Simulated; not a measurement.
# A Si vacancy and O started on a Si site in diamond Si, 63 atoms, charge 0, part 2 of 4

unnamed code, PAW.

## 3. HSE06 single point

File in.yaml:

```yaml
crystal:
  lattice:
    - [10.865579, 0.000000, 0.000000]
    - [0.000000, 10.865579, 0.000000]
    - [0.000000, 0.000000, 10.865579]
  atoms:
    - { symbol: Si, position: [0.999961, 0.000620, 0.998607] }
    - { symbol: Si, position: [0.998869, 0.999579, 0.499562] }
    - { symbol: Si, position: [0.996616, 0.501793, 0.002325] }
    - { symbol: Si, position: [0.996554, 0.499907, 0.498753] }
    - { symbol: Si, position: [0.501181, 0.997346, 0.002307] }
    - { symbol: Si, position: [0.499231, 0.997186, 0.498756] }
    - { symbol: Si, position: [0.498702, 0.499394, 0.998858] }
    - { symbol: Si, position: [0.123394, 0.124082, 0.125703] }
    - { symbol: Si, position: [0.123963, 0.124697, 0.627528] }
    - { symbol: Si, position: [0.126590, 0.626843, 0.125798] }
    - { symbol: Si, position: [0.125852, 0.624143, 0.621824] }
    - { symbol: Si, position: [0.626189, 0.127294, 0.125799] }
    - { symbol: Si, position: [0.623482, 0.126514, 0.621766] }
    - { symbol: Si, position: [0.626873, 0.627601, 0.120050] }
    - { symbol: Si, position: [0.246073, 0.246722, 0.995541] }
    - { symbol: Si, position: [0.246665, 0.247329, 0.494360] }
    - { symbol: Si, position: [0.255070, 0.747479, 0.995914] }
    - { symbol: Si, position: [0.264885, 0.734500, 0.497197] }
    - { symbol: Si, position: [0.746792, 0.255818, 0.995885] }
    - { symbol: Si, position: [0.733693, 0.265647, 0.497123] }
    - { symbol: Si, position: [0.754017, 0.754660, 0.999146] }
    - { symbol: Si, position: [0.741542, 0.742067, 0.521582] }
    - { symbol: Si, position: [0.370976, 0.371652, 0.118987] }
    - { symbol: Si, position: [0.361209, 0.361824, 0.634134] }
    - { symbol: Si, position: [0.375262, 0.870085, 0.128071] }
    - { symbol: Si, position: [0.386765, 0.861913, 0.624730] }
    - { symbol: Si, position: [0.869378, 0.375929, 0.128151] }
    - { symbol: Si, position: [0.861222, 0.387440, 0.624654] }
    - { symbol: Si, position: [0.876671, 0.877368, 0.128307] }
    - { symbol: Si, position: [0.874910, 0.875635, 0.626678] }
    - { symbol: Si, position: [0.248314, 0.996373, 0.249469] }
    - { symbol: Si, position: [0.255535, 0.993607, 0.745378] }
    - { symbol: Si, position: [0.250947, 0.496122, 0.248411] }
    - { symbol: Si, position: [0.249307, 0.502925, 0.751474] }
    - { symbol: Si, position: [0.747615, 0.998281, 0.254195] }
    - { symbol: Si, position: [0.750784, 0.004059, 0.749200] }
    - { symbol: Si, position: [0.741579, 0.502646, 0.253910] }
    - { symbol: Si, position: [0.736842, 0.526729, 0.739305] }
    - { symbol: Si, position: [0.374140, 0.121826, 0.373007] }
    - { symbol: Si, position: [0.374218, 0.120784, 0.874713] }
    - { symbol: Si, position: [0.395741, 0.594672, 0.375693] }
    - { symbol: Si, position: [0.385565, 0.626644, 0.866490] }
    - { symbol: Si, position: [0.867601, 0.130340, 0.377289] }
    - { symbol: Si, position: [0.874597, 0.129203, 0.875004] }
    - { symbol: Si, position: [0.866055, 0.627124, 0.382454] }
    - { symbol: Si, position: [0.875573, 0.627635, 0.873299] }
    - { symbol: Si, position: [0.995689, 0.248960, 0.249500] }
    - { symbol: Si, position: [0.992868, 0.256245, 0.745401] }
    - { symbol: Si, position: [0.997603, 0.748289, 0.254163] }
    - { symbol: Si, position: [0.003352, 0.751508, 0.749157] }
    - { symbol: Si, position: [0.495433, 0.251601, 0.248385] }
    - { symbol: Si, position: [0.502290, 0.249943, 0.751491] }
    - { symbol: Si, position: [0.502004, 0.742395, 0.253876] }
    - { symbol: Si, position: [0.525973, 0.737516, 0.739418] }
    - { symbol: Si, position: [0.121160, 0.374800, 0.373001] }
    - { symbol: Si, position: [0.120107, 0.374872, 0.874725] }
    - { symbol: Si, position: [0.129629, 0.868331, 0.377247] }
    - { symbol: Si, position: [0.128517, 0.875283, 0.874959] }
    - { symbol: Si, position: [0.593813, 0.396477, 0.375760] }
    - { symbol: Si, position: [0.625951, 0.386332, 0.866432] }
    - { symbol: Si, position: [0.626529, 0.866679, 0.382545] }
    - { symbol: Si, position: [0.626972, 0.876219, 0.873333] }
    - { symbol: O, position: [0.654642, 0.655140, 0.654437] }
  symmetry: { detect: false }
kpoints:
  mp_grid: { grid: [1, 1, 1], shift: [0.25, 0.25, 0.25] }
hamiltonian:
  xc: hse06
scf:
  occupations: { method: fermi_dirac, width: 0.01 }
output:
  forces: true
  eigenvalues: true
  populations: true
  eigenstates: { kpoints: [[0.25, 0.25, 0.25]], e_range: [-6.0, 6.0], localisation: true }
```

On the command line:

```console
$ dft run in.yaml --threads 4 --pin off --max-ram 42750MiB --runs-dir r --events-out ev --progress --plain --backend cuda --devices 0, --max-vram 37GiB
```

What it wrote:

```text
Pseudopotentials: kind: paw
Functional definition: HSE06
  parameter a = 0.25
  parameter omega = 0.11/bohr
  exchange = pbe_x - a*pbe_x_sr(omega) + a*exact_x_sr(omega)
  correlation = pbe_c
Crystal: 63 atoms, lattice volume = 1282.799 Å³
Basis set: ecut = 420 eV, 25173 PW (Γ), exchange–correlation on 150×150×150 points (8 copies of the dense FFT grid, shifted against one another)
Bands: 190, of which v1, the nominal top of the filled ones, is band 127 counted from 1 (126 counted from 0)
Symmetry: 1 space group operations
k-points: 1
Non-local potential: Si, projectors of the file, l = 0: 2, l = 1: 2, l = 2: 2
Non-local potential: O, projectors of the file, l = 0: 2, l = 1: 2, l = 2: 1
PAW form: soft (Blöchl's): semilocal exchange-correlation on the pseudo side does not see the compensation charge
PAW frozen core: Si, regenerated for the run's functional, and the local potential with it (the file was generated under x = pbe(κ = 0.804, μ = 0.2195149727645171), c = pbe(β = 0.06672455060314922))
PAW frozen core: O, regenerated for the run's functional, and the local potential with it (the file was generated under x = pbe(κ = 0.804, μ = 0.2195149727645171), c = pbe(β = 0.06672455060314922))
PAW one-centre angular grid: Si, 110 points (default); XC on 64 Gauss nodes
PAW one-centre angular grid: O, 110 points (default); XC on 96 Gauss nodes
Initial density: superposition of atomic densities (neutral atoms: chi_scale 0, normalization atom), corrected by the library's trained network
Initial wavefunctions: pseudopotential atomic-orbital guess
Functional: x = pbe(κ = 0.804, μ = 0.2195149727645171), c = pbe(β = 0.06672455060314922), warm-up for x = pbe(κ = 0.804, μ = 0.2195149727645171) + 0.25 (exact − pbe) at short range (hse, ω = 0.20786987370883472 Å⁻¹), c = pbe(β = 0.06672455060314922); HSE06 as pw.x's `hse` composes it (authors' and Libxc's form: `xc: wpbeh`)
SCF iter   1: F=—  HF=-39983.984773 eV  |F-HF|=—  |Δ(HF+E_count)|=         —  Δρ=4.89e-3  dr2=1.42e0  ethr=1.77e-3  ⟨swp⟩=13.0  Hψ=1143  notcnv=0
preconditioner: auto → none  [insulator: Δε(μ)=0.569 eV  Ē_g=7.762 eV  σ=0.010 eV  W_gap=1.00  n_scr=178 (ndim 8)  ℏωp=16.5 eV  f_vac=0.000  D(μ)=0.00/eV (n_scr^D=0)]
SCF iter   2: F=—  HF=-39983.802368 eV  |F-HF|=—  |Δ(HF+E_count)|=   1.82e-1  Δρ=2.83e-3  dr2=6.68e-1  ethr=5.57e-4  ⟨swp⟩=6.0  Hψ=508  notcnv=0
SCF iter   3: F=—  HF=-39983.752481 eV  |F-HF|=—  |Δ(HF+E_count)|=   4.99e-2  Δρ=1.46e-3  dr2=6.73e-2  ethr=2.63e-4  ⟨swp⟩=5.0  Hψ=446  notcnv=0
iter 4 solved again at ethr=2.00e-6 eV; its pass at ethr=2.65e-5 eV (dr2=5.08e-3 eV) is discarded
SCF iter   4: F=—  HF=-39983.747401 eV  |F-HF|=—  |Δ(HF+E_count)|=   5.08e-3  Δρ=4.19e-4  dr2=5.35e-3  ethr=2.00e-6  ⟨swp⟩=7.0  Hψ=933  notcnv=0  defer=2
SCF iter   5: F=—  HF=-39983.747171 eV  |F-HF|=—  |Δ(HF+E_count)|=   2.30e-4  Δρ=1.86e-4  dr2=1.82e-3  ethr=2.00e-6  ⟨swp⟩=14.0  Hψ=348  notcnv=0
SCF iter   6: F=—  HF=-39983.747072 eV  |F-HF|=—  |Δ(HF+E_count)|=   9.87e-5  Δρ=4.64e-5  dr2=1.20e-4  ethr=7.18e-7  ⟨swp⟩=3.0  Hψ=357  notcnv=0
SCF iter   7: F=-39983.747080 eV  HF=-39983.747080 eV  |F-HF|=7.32e-7  |Δ(HF+E_count)|=   8.32e-6  Δρ=1.62e-5  dr2=4.37e-6  ethr=4.72e-8  ⟨swp⟩=4.0  Hψ=360  notcnv=0
SCF 1 stopped early in 7 iterations: F = -39983.747080 eV  dr2 = 4.37e-6
Initial density: handed on by an earlier stage of this run
Initial wavefunctions: those handed on with the density
Functional: x = pbe(κ = 0.804, μ = 0.2195149727645171) + 0.25 (exact − pbe) at short range (hse, ω = 0.20786987370883472 Å⁻¹), c = pbe(β = 0.06672455060314922); HSE06 as pw.x's `hse` composes it (authors' and Libxc's form: `xc: wpbeh`)
Exchange kernel: α = 0.2500, screened, ω = 0.2079 Å⁻¹, Wigner–Seitz truncation, v(0) = 943.1428 eV·Å³, q-mesh 1×1×1, nearest image of the exchange supercell L = 10.87 Å, pair-density grid 54×54×54, without the augmentation charges, whose exchange is taken in its separable form (sized by the pseudopotential files, 75×75×75 at the most)
Frozen-core exchange: fock
SCF iter   1: F=—  HF=-40012.713126 eV  |F-HF|=—  |Δ(HF+E_count)|=         —  Δρ=3.20e-3  dr2=1.23e-1  ethr=1.72e-8  ⟨swp⟩=15.0  Hψ=1518  notcnv=0
preconditioner: auto → none  [insulator: Δε(μ)=0.474 eV  Ē_g=8.987 eV  σ=0.010 eV  W_gap=1.00  n_scr=178 (ndim 8)  ℏωp=16.5 eV  f_vac=0.000  D(μ)=0.00/eV (n_scr^D=0)]
SCF iter   2: F=—  HF=-40012.671671 eV  |F-HF|=—  |Δ(HF+E_count)|=   4.15e-2  Δρ=1.56e-3  dr2=5.14e-2  ethr=1.72e-8  ⟨swp⟩=6.0  Hψ=921  notcnv=0
SCF iter   3: F=—  HF=-40012.678463 eV  |F-HF|=—  |Δ(HF+E_count)|=   6.79e-3  Δρ=9.41e-4  dr2=1.29e-1  ethr=1.72e-8  ⟨swp⟩=6.0  Hψ=946  notcnv=0  recentre
SCF iter   4: F=—  HF=-40012.662061 eV  |F-HF|=—  |Δ(HF+E_count)|=   1.64e-2  Δρ=6.41e-4  dr2=2.91e-2  ethr=1.72e-8  ⟨swp⟩=6.0  Hψ=933  notcnv=0
SCF iter   5: F=—  HF=-40012.765744 eV  |F-HF|=—  |Δ(HF+E_count)|=   1.04e-1  Δρ=6.64e-4  dr2=5.86e-3  ethr=1.72e-8  ⟨swp⟩=6.0  Hψ=925  notcnv=0
SCF iter   6: F=—  HF=-40012.764321 eV  |F-HF|=—  |Δ(HF+E_count)|=   1.42e-3  Δρ=2.52e-4  dr2=1.60e-3  ethr=1.72e-8  ⟨swp⟩=5.0  Hψ=573  notcnv=0
SCF iter   7: F=—  HF=-40012.768733 eV  |F-HF|=—  |Δ(HF+E_count)|=   4.41e-3  Δρ=2.72e-4  dr2=4.29e-3  ethr=1.72e-8  ⟨swp⟩=5.0  Hψ=709  notcnv=0
SCF iter   8: F=—  HF=-40012.768189 eV  |F-HF|=—  |Δ(HF+E_count)|=   5.44e-4  Δρ=6.56e-5  dr2=7.90e-4  ethr=1.72e-8  ⟨swp⟩=5.0  Hψ=569  notcnv=0
SCF iter   9: F=—  HF=-40012.768072 eV  |F-HF|=—  |Δ(HF+E_count)|=   1.17e-4  Δρ=2.16e-5  dr2=8.56e-5  ethr=1.72e-8  ⟨swp⟩=4.0  Hψ=457  notcnv=0
SCF iter  10: F=—  HF=-40012.768296 eV  |F-HF|=—  |Δ(HF+E_count)|=   2.24e-4  Δρ=6.98e-5  dr2=3.11e-4  ethr=5.50e-9  ⟨swp⟩=5.0  Hψ=629  notcnv=0
SCF iter  11: F=—  HF=-40012.768297 eV  |F-HF|=—  |Δ(HF+E_count)|=   7.40e-7  Δρ=5.27e-5  dr2=1.45e-4  ethr=5.50e-9  ⟨swp⟩=4.0  Hψ=416  notcnv=0
SCF iter  12: F=—  HF=-40012.768296 eV  |F-HF|=—  |Δ(HF+E_count)|=   9.61e-7  Δρ=3.82e-5  dr2=1.87e-4  ethr=5.50e-9  ⟨swp⟩=5.0  Hψ=485  notcnv=0
SCF iter  13: F=-40012.768267 eV  HF=-40012.768282 eV  |F-HF|=1.51e-5  |Δ(HF+E_count)|=   1.36e-5  Δρ=1.56e-5  dr2=2.02e-5  ethr=5.50e-9  ⟨swp⟩=4.0  Hψ=381  notcnv=0
SCF 2 stopped early in 13 iterations: F = -40012.768267 eV  dr2 = 2.02e-5
  Residual-converged pass: ⟨swp⟩=4.0  Hψ=490  notcnv=0  max |occ|·‖R‖ = 5.0e-6 eV (tolerance 6.7e-6 eV)  dr2=2.00e-5  dr2_onsite=1.05e-7  max |Δocc| = 1.8e-16
hybrid outer 1: dexx = +1.302e-1 eV, tail = 5.28e-5 eV
SCF iter   1: F=—  HF=-40012.767125 eV  |F-HF|=—  |Δ(HF+E_count)|=         —  Δρ=1.00e-5  dr2=5.84e-6  ethr=1.04e-7  ⟨swp⟩=6.0  Hψ=459  notcnv=0
preconditioner: auto → none  [insulator: Δε(μ)=0.474 eV  Ē_g=9.001 eV  σ=0.010 eV  W_gap=1.00  n_scr=178 (ndim 8)  ℏωp=16.5 eV  f_vac=0.000  D(μ)=0.00/eV (n_scr^D=0)]
SCF iter   2: F=—  HF=-40012.767130 eV  |F-HF|=—  |Δ(HF+E_count)|=   5.59e-6  Δρ=1.89e-5  dr2=4.62e-5  ethr=2.25e-9  ⟨swp⟩=4.0  Hψ=439  notcnv=0
SCF iter   3: F=—  HF=-40012.767126 eV  |F-HF|=—  |Δ(HF+E_count)|=   4.64e-6  Δρ=4.39e-6  dr2=5.36e-7  ethr=2.25e-9  ⟨swp⟩=5.0  Hψ=364  notcnv=0  defer=1
SCF iter   4: F=—  HF=-40012.767126 eV  |F-HF|=—  |Δ(HF+E_count)|=   3.39e-8  Δρ=2.90e-6  dr2=7.66e-7  ethr=2.03e-10  ⟨swp⟩=6.0  Hψ=432  notcnv=0
SCF iter   5: F=—  HF=-40012.767126 eV  |F-HF|=—  |Δ(HF+E_count)|=   8.37e-8  Δρ=1.81e-6  dr2=3.61e-7  ethr=2.03e-10  ⟨swp⟩=5.0  Hψ=357  notcnv=0
SCF iter   6: F=—  HF=-40012.767126 eV  |F-HF|=—  |Δ(HF+E_count)|=   4.04e-8  Δρ=9.23e-7  dr2=8.57e-8  ethr=1.32e-10  ⟨swp⟩=4.0  Hψ=326  notcnv=0  defer=3
SCF iter   7: F=-40012.767126 eV  HF=-40012.767126 eV  |F-HF|=7.80e-9  |Δ(HF+E_count)|=   9.02e-9  Δρ=2.99e-7  dr2=8.82e-9  ethr=3.20e-11  ⟨swp⟩=6.0  Hψ=453  notcnv=0  defer=1
SCF 3 converged in 7 iterations: F = -40012.767126 eV  dr2 = 8.82e-9
  Residual-converged pass: ⟨swp⟩=3.0  Hψ=376  notcnv=0  max |occ|·‖R‖ = 1.8e-6 eV (tolerance 2.5e-6 eV)  dr2=8.34e-9  dr2_onsite=3.36e-11  max |Δocc| = 1.8e-19
[... from here the SCF cycle lines were not kept, up to the last twenty ...]
hybrid outer 2: dexx = +1.219e-6 eV, tail = 1.83e-8 eV, Δε = 1.05e-3 eV (about 2.58e-5 eV left of the loop's levels), ΔF = 8.92e-4 eV/Å (tail 2.24e-4)
WARN: the filled states extend beyond the cell (their overlap across the Brillouin zone is 0.160, against 0 in a metal and nearly 1 for localised states). With one k-point a hybrid's gap, moments and forces can then be wrong. Use a denser k-mesh, or a larger cell for a defect
NSCF: frozen V_eff on 1 k-points
hybrid SCF converged: 2 outer / 20 inner (+7 warm-up), last move |dexx| = 1.22e-6 eV, tail = 1.83e-8 eV
Stability not checked: this state was not tested for a lower state beside it, because the functional holds exact exchange (a hybrid, or Hartree-Fock), whose exchange loop this test does not read (fock_operator; see scf.lower_state_search)
Free energy (F): -40012.767126 eV
Harris-Foulkes:  -40012.767126 eV  (|F-HF|=7.80e-9)
Internal energy: -40012.767126 eV  (E = F + TS)
E sigma→0 (E₀):  -40012.767126 eV
Fermi energy:    6.364108 eV
--- Per-component energies (eV) ---
  E_band       = -11.591949
  E_kinetic    = 2655.815418
  E_local      = -2349.181020  (includes V_loc(G=0)·N_el)
  E_nonlocal   = 1606.740543
  E_hartree    = 727.722575
  E_xc         = -2840.058002
  E_vxc        = -2431.189047  (∫ρ·V_xc dr)
  E_exx        = -361.546512  (= α·E_x^exact, valence–valence)
  E_paw        = -32250.190835  (= ΣΔE_a)
  E_vpaw       = -226.131499  (= ΣTr[D̂ρ^β])
  E_aug_tail   = 0.002707  (compensation charges beyond the density's cutoff)
  E_ewald      = -7198.380130
  E_core_change = -3.691873  (= ΣΔE_core)
  E_smearing   = -0.000000  (= −TS)
  E_closure    = 0.000003  (closes the sum)
  Σ components = -40012.767126   (vs F -40012.767126, Δ=7.28e-12)
--- Forces (eV/Å), atoms counted from 1 ---
  atom   1  Si    -0.00091526     0.00129787     0.00575257
  atom   2  Si    -0.01435437    -0.01393662     0.00792274
  atom   3  Si    -0.01416616    -0.05473330    -0.00707324
  atom   4  Si    -0.00157890     0.01710047     0.00656187
  atom   5  Si    -0.05956684    -0.01841241    -0.00675475
  atom   6  Si     0.01828091    -0.00173934     0.00780644
  atom   7  Si     0.01642261     0.01794416    -0.04031098
  atom   8  Si     0.00344318     0.00124518    -0.01614063
  atom   9  Si     0.01768001     0.01647763    -0.08146803
  atom  10  Si     0.00127636    -0.03014950    -0.00490120
  atom  11  Si     0.02259970    -0.00051554     0.03639374
  atom  12  Si    -0.02815241     0.00199856    -0.00477173
  atom  13  Si    -0.00327039     0.02498096     0.04104129
  atom  14  Si     0.00074117    -0.00333423     0.05292745
  atom  15  Si    -0.01927564    -0.01618157    -0.00161645
  atom  16  Si    -0.02685432    -0.02638656     0.01478253
  atom  17  Si    -0.01848190     0.04476358     0.00502470
  atom  18  Si    -0.03192849    -0.03342393     0.08582025
  atom  19  Si     0.04493407    -0.01941142     0.00759142
  atom  20  Si    -0.02644425    -0.03598054     0.09023302
  atom  21  Si    -0.02687942    -0.02668954     0.00509100
  atom  22  Si     0.03993514     0.04432790     0.05539965
  atom  23  Si     0.00552971     0.00613760     0.01018028
  atom  24  Si    -0.00353117    -0.00036276     0.13224673
  atom  25  Si     0.02143014     0.01779181     0.01245754
  atom  26  Si     0.00511959     0.03705717    -0.08652080
  atom  27  Si     0.01420566     0.02179754     0.00980977
  atom  28  Si     0.03446858     0.00650960    -0.08416656
  atom  29  Si     0.01430319     0.01235939    -0.00901957
  atom  30  Si    -0.01550969    -0.01742369     0.06590533
  atom  31  Si    -0.00674765    -0.00362665    -0.00994327
  atom  32  Si    -0.02715008    -0.00280100     0.07324662
  atom  33  Si    -0.02542234    -0.03976035    -0.03104378
  atom  34  Si    -0.02565426    -0.03621168    -0.01706299
  atom  35  Si     0.04231038     0.00214056    -0.01961682
  atom  36  Si    -0.00885313     0.00174126    -0.01099702
  atom  37  Si    -0.02716060     0.03363830    -0.04011633
  atom  38  Si    -0.00676787     0.03298249    -0.00304235
  atom  39  Si    -0.01526412     0.01098162    -0.00184142
  atom  40  Si     0.07923284     0.01776089     0.01288357
  atom  41  Si     0.05861562     0.02590863    -0.12015618
  atom  42  Si    -0.03074614    -0.09758362     0.02781199
  atom  43  Si     0.01825560     0.01789116    -0.03046209
  atom  44  Si     0.00890325     0.00294636    -0.00133205
  atom  45  Si     0.02884106    -0.09341391    -0.00048266
  atom  46  Si    -0.00853949     0.08385676    -0.00908279
  atom  47  Si    -0.00468635    -0.00479217    -0.01039055
  atom  48  Si    -0.00165854    -0.02825454     0.07099180
  atom  49  Si     0.00160580     0.04296540    -0.01955478
  atom  50  Si     0.00388126    -0.01260106    -0.00755004
  atom  51  Si    -0.03940115    -0.02201978    -0.02676359
  atom  52  Si    -0.03515133    -0.02388890    -0.01969505
  atom  53  Si     0.03188125    -0.03167130    -0.03785008
  atom  54  Si     0.03584095    -0.01168088    -0.00734697
  atom  55  Si     0.01353388    -0.01437939    -0.00069971
  atom  56  Si     0.01858647     0.08022156     0.01264213
  atom  57  Si     0.01728902     0.01778503    -0.02812635
  atom  58  Si     0.00335515     0.00951436     0.00073675
  atom  59  Si     0.02551555     0.05959530    -0.12439779
  atom  60  Si    -0.09564977    -0.03252460     0.02769250
  atom  61  Si    -0.09463275     0.02981913    -0.00321357
  atom  62  Si     0.08448800    -0.00616834    -0.01016833
  atom  63  O      0.01188190     0.01852031     0.05476527
  max |Σ_I F_I| component: 3.85e-5 eV/Å
--- Band table (eV) ---
  k-point 0: bands = ["-17.1047", "-7.2657", "-6.7516", "-6.7243", "-6.6191", "-6.1897", "-6.1645", "-5.9930", "-5.6061", "-5.5756", "-5.5714", "-5.4401", "-5.2790", "-5.2753", "-5.1097", "-5.0920", "-5.0296", "-4.9755", "-4.9124", "-4.8980", "-4.4334", "-4.3420", "-4.3224", "-4.0677", "-4.0406", "-3.8713", "-3.8206", "-3.8101", "-3.6995", "-3.6673", "-3.6513", "-3.6094", "-2.7789", "-2.7309", "-2.2580", "-1.9756", "-1.9729", "-1.9485", "-1.9364", "-1.8906", "-1.8778", "-1.8052", "-1.7371", "-1.7049", "-1.6740", "-1.6615", "-1.3545", "-1.1403", "-1.1309", "-0.9730", "-0.7438", "-0.6668", "-0.6375", "-0.4423", "-0.2835", "-0.2677", "0.1448", "0.3090", "0.3266", "0.3734", "0.7469", "0.7766", "1.1615", "1.2733", "1.2965", "1.3151", "1.3487", "1.3588", "1.5230", "1.6054", "1.6577", "1.7275", "1.9679", "2.0070", "2.0616", "2.0988", "2.1397", "2.1501", "2.1913", "2.2089", "2.2338", "2.3775", "2.3948", "2.5131", "2.5143", "2.5675", "2.5908", "2.6215", "2.6708", "2.7818", "2.8486", "2.9439", "2.9668", "3.1311", "3.1536", "3.2293", "3.2628", "3.2756", "3.2845", "3.3245", "3.3371", "3.4483", "3.4706", "3.4918", "3.5936", "3.5949", "3.6358", "3.7072", "3.7078", "3.7319", "3.7389", "3.9747", "3.9883", "4.0353", "4.0741", "4.3179", "4.3414", "4.3511", "4.3897", "4.4074", "4.4094", "4.5942", "4.6241", "4.9326", "5.1111", "5.1162", "6.1274", "6.6008", "6.8303", "7.1295", "7.2138", "7.3924", "7.5841", "7.6955", "7.7026", "8.0099", "8.1355", "8.1916", "8.2256", "8.2991", "8.3345", "8.3937", "8.4257", "8.5060", "8.5631", "8.6258", "8.6650", "8.7135", "8.7339", "8.7716", "8.7786", "8.8327", "8.8394", "8.8724", "8.9022", "8.9112", "9.0783", "9.1535", "9.1991", "9.2852", "9.2875", "9.3174", "9.3446", "9.3596", "9.3851", "9.5061", "9.5819", "9.5915", "9.6463", "9.6683", "9.7514", "9.9178", "9.9535", "9.9959", "10.0128", "10.0282", "10.0368", "10.0548", "10.0667", "10.1632", "10.1818", "10.2263", "10.2321", "10.2849", "10.2938", "10.3794", "10.4198", "10.4495", "10.4624", "10.4983"]
--- Löwdin populations: 63 sites ---
  site symbol       q [e]
     0     Si      3.9600
     1     Si      3.9573
     2     Si      3.9599
     3     Si      3.9736
     4     Si      3.9599
     5     Si      3.9736
     6     Si      3.9731
     7     Si      3.9583
     8     Si      3.9619
     9     Si      3.9609
    10     Si      3.9651
    11     Si      3.9609
    12     Si      3.9651
    13     Si      3.9685
    14     Si      3.9605
    15     Si      3.9567
    16     Si      3.9660
    17     Si      3.9526
    18     Si      3.9660
    19     Si      3.9526
    20     Si      3.9632
    21     Si      3.6640
    22     Si      3.9632
    23     Si      3.9222
    24     Si      3.9577
    25     Si      3.9724
    26     Si      3.9577
    27     Si      3.9727
    28     Si      3.9582
    29     Si      3.9734
    30     Si      3.9598
    31     Si      3.9621
    32     Si      3.9622
    33     Si      3.9586
    34     Si      3.9644
    35     Si      3.9646
    36     Si      3.9545
    37     Si      3.6251
    38     Si      3.9600
    39     Si      3.9452
    40     Si      3.9811
    41     Si      3.9675
    42     Si      3.9559
    43     Si      3.9562
    44     Si      3.9664
    45     Si      3.9786
    46     Si      3.9598
    47     Si      3.9621
    48     Si      3.9644
    49     Si      3.9646
    50     Si      3.9622
    51     Si      3.9587
    52     Si      3.9545
    53     Si      3.6274
    54     Si      3.9600
    55     Si      3.9452
    56     Si      3.9559
    57     Si      3.9561
    58     Si      3.9817
    59     Si      3.9677
    60     Si      3.9664
    61     Si      3.9783
    62      O      6.7278
  spilling = 0.010188 (of n_electrons = 254.000000)
```

It took 20 s on 1 × NVIDIA H100 80GB HBM3 with 4 threads of AMD EPYC 7R13, shared host; peak host memory 2.9 GiB.

The program warns that the k points sampled are too few to trust the gap.

Spacing of the frontier levels at the single k point (¼, ¼, ¼): 0.47 eV (6.127 to 6.601 eV).

Frontier states and how far they spread:

| level (eV) | spin | filling | atoms sharing it | main element | its share | largest atom |
| --- | --- | --- | --- | --- | --- | --- |
| 0.00 | both | 2.00 | 26.6 | Si | 0.94 | – |
| 0.47 | both | 0.00 | 8.8 | Si | 0.97 | Si24 (0.31) |
| 0.70 | both | 0.00 | 9.2 | Si | 1.00 | Si41 (0.21) |
| 1.00 | both | 0.00 | 60.4 | Si | 0.99 | – |

On these atoms HSE06 leaves forces up to 0.14 eV/Å (on Si59), as they were relaxed at another level of theory (and may have been on other k points).

(Part 2 of 4 ends here.)
